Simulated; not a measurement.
# Sr2Be: the cost of one run

Computed with an electronic-structure code (DFT PBE, scalar-relativistic, plane waves, PAW, unless a step's input says otherwise).

## (1) The starting structure

Symmetry: P6_3/mmc, No. 194, hexagonal system. Conventional cell: a = 4.772 Å, b = 4.772 Å, c = 7.672 Å, α = 90.00°, β = 90.00°, γ = 120.00°. Sr (site symmetry 3m) is surrounded by 4 Sr at 2.86 to 3.07 Å and 3 Be at 3.15 Å. Be (site symmetry -6m2) is surrounded by 12 Sr at 3.15 to 3.59 Å.

Structure file:

```xyz
6
Lattice="4.7723 0.0000 0.0000 -2.3862 4.1329 0.0000 0.0000 0.0000 7.6722" Properties=species:S:1:pos:R:3 pbc="T T T"
Sr    0.0000    2.7553    3.4525
Sr    2.3862    1.3776    7.2886
Sr    0.0000    2.7553    0.3836
Sr    2.3862    1.3776    4.2197
Be    0.0000    0.0000    1.9180
Be    0.0000    0.0000    5.7541
```

This is candidate A: MgGa2 type (P6_3/mmc, No. 194).

(A quick probe on a coarse mesh, which set the mesh and smearing, is not shown.)

## (3) A loose first relaxation (candidate A)

The input, input.yaml:

```yaml
crystal:
  lattice:
    - [4.772311027, 0.0, 0.0]
    - [-2.3861555136, 4.1329425842, 0.0]
    - [0.0, 0.0, 7.6721782266]
  atoms:
    - { symbol: Sr, position: [0.3333333333, 0.6666666667, 0.45] }
    - { symbol: Sr, position: [0.6666666667, 0.3333333333, 0.95] }
    - { symbol: Sr, position: [0.3333333333, 0.6666666667, 0.05] }
    - { symbol: Sr, position: [0.6666666667, 0.3333333333, 0.55] }
    - { symbol: Be, position: [0.0, 0.0, 0.25] }
    - { symbol: Be, position: [0.0, 0.0, 0.75] }
basis:
  ecutwfc: 420
kpoints:
  mp_grid: { grid: [6, 6, 2] }
hamiltonian:
  xc: pbe
scf:
  occupations: { method: gaussian, width: 0.1 }
  lower_state_search: "off"
output:
  forces: true
  stress: true
  eigenvalues: true
relax:
  adjacent_minimum: "off"
  f_tol: 0.04
  max_steps: 70
  cell: { stress_tol: 0.4 }
```

Started as:

```
$ dft run input.yaml --threads 1 --pin off --max-ram 2560MiB --backend cpu --events-out ev --progress --plain --runs-dir out
```

**Question.** How long does this run take on 1 thread of Arm Neoverse V1, shared host, and how much memory does it need?

About 31 s, with a peak of 0.4 GiB.
